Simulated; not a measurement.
# Dy3Be2Se: one candidate of a structure search

The task: take a trial cell of Dy3Be2Se to zero force and stress.

Program: an electronic-structure code. Level of theory: DFT PBE, scalar-relativistic, plane waves, PAW; 4f electrons in the core of a trivalent norm-conserving potential. These are calculated values, not measurements.

### 1 The structure to begin with

It takes space group P6mm (No. 183, hexagonal). The conventional cell has a = 4.429 Å, b = 4.429 Å, c = 8.077 Å, α = 90.00°, β = 90.00°, γ = 120.00°. Dy (site symmetry 3m) is surrounded by 3 Dy at 2.56 Å. Around Dy (site symmetry 6mm) lie 6 Be at 2.70 Å and 1 Se at 2.75 Å. Around Be (site symmetry 3m) lie 3 Be at 2.56 Å and 3 Dy at 2.70 Å. Se (site symmetry 6mm) has 1 Dy at 2.75 Å in its first shell of neighbours.

Coordinates:

```xyz
6
Lattice="4.4290 0.0000 0.0000 -2.2145 3.8356 0.0000 0.0000 0.0000 8.0770" Properties=species:S:1:pos:R:3 pbc="T T T"
Dy    0.0000    2.5571    7.7488
Dy    2.2145    1.2785    7.7488
Dy    0.0000    0.0000    4.8970
Be    0.0000    2.5571    4.0410
Be    2.2145    1.2785    4.0410
Se    0.0000    0.0000    2.1489
```

The cell is invented: random cell by space group and Wyckoff sites (P6mm, No. 183). Lengths come from tabulated atomic sizes and are only a guess.

### 2 The guess as it stands, on a coarse mesh

input.yaml reads:

```yaml
crystal:
  lattice:
    - [4.42895102, 0.0, 0.0]
    - [-2.21447551, 3.8355841, 0.0]
    - [0.0, 0.0, 8.07704169]
  atoms:
    - { symbol: Dy, position: [0.33333333, 0.66666667, 0.95936133] }
    - { symbol: Dy, position: [0.66666667, 0.33333333, 0.95936133] }
    - { symbol: Dy, position: [0.0, 0.0, 0.60628891] }
    - { symbol: Be, position: [0.33333333, 0.66666667, 0.50030813] }
    - { symbol: Be, position: [0.66666667, 0.33333333, 0.50030813] }
    - { symbol: Se, position: [0.0, 0.0, 0.26604467] }
basis:
  ecutwfc: 630
kpoints:
  mp_grid: { grid: [6, 6, 2] }
hamiltonian:
  xc: pbe
  pseudopotentials:
    kind: paw
    paw: { Dy: "pseudopotentials/pbe/nc/lanthanide_3plus/Dy.nc.paw" }
scf:
  occupations: { method: gaussian, width: 0.1 }
  lower_state_search: "off"
output:
  forces: true
  stress: true
  eigenvalues: true
```

The run is started by

```sh
dft run input.yaml --threads 1 --pin off --max-ram 2560MiB --backend cpu --events-out ev --progress --plain --runs-dir out
```

The log of the run, cut to the lines that bear on the results:

```text
Warning: RAYON_NUM_THREADS=1 ignored (pool sized by the plan → 1); use --threads N
Dy: read from a norm-conserving record beside PAW files; such a site has no one-centre terms, and under a hybrid no exact exchange with its core (scaled_semilocal), whatever hamiltonian.pseudopotentials.frozen_core_exchange says
[...]
Pseudopotentials: kind: paw
Pseudopotential: Dy, nc, valence charge 11, recommended cutoff 625.861884 eV (normal), <dir>
Pseudopotential: Be, paw, valence charge 2, recommended cutoff 420 eV (normal), Be.paw
Pseudopotential: Se, paw, valence charge 16, recommended cutoff 420 eV (normal), Se.paw
Functional definition: PBE
[...]
Crystal: 6 atoms, lattice volume = 137.210 Å³
[...]
SCF converged after 12 iterations
Free energy (F): -9193.057469 eV
[...]
E sigma→0 (E₀):  -9193.036485 eV
Entropy (-TS):   -0.041968 eV (-6.995 meV/atom)
Fermi energy:    9.148273 eV
[...]
--- Forces (eV/Å), atoms counted from 1 ---
  atom   1  Dy     0.00000000     0.00000000     0.11282876
  atom   2  Dy     0.00000000    -0.00000000     0.11282876
  atom   3  Dy    -0.00000000     0.00000000     1.93898759
  atom   4  Be     0.00000000    -0.00000000    -0.12237448
  atom   5  Be     0.00000000     0.00000000    -0.12237448
  atom   6  Se     0.00000000     0.00000000    -1.92006301
[...]
--- Stress (GPa, compression-positive) ---
        8.367812       0.000000       0.000000
        0.000000       8.367812       0.000000
        0.000000       0.000000      -7.347833
  P = ⅓ Tr σ = 3.1293 GPa (31.293 kbar)
--- Band table (eV; the first three rows and the last of 14) ---
[...]
```

Run time: 43 s. Hardware: 1 thread of Intel Xeon at 2.50GHz (Skylake/Cascade Lake), shared host; peak memory 0.44 GiB.

From the probe: pressure 3.1 GPa, largest force 1.94 eV/Å, gap on this mesh none (metal). A guess like this is first relaxed loosely on the coarse mesh.

[end of part 1 of 4]
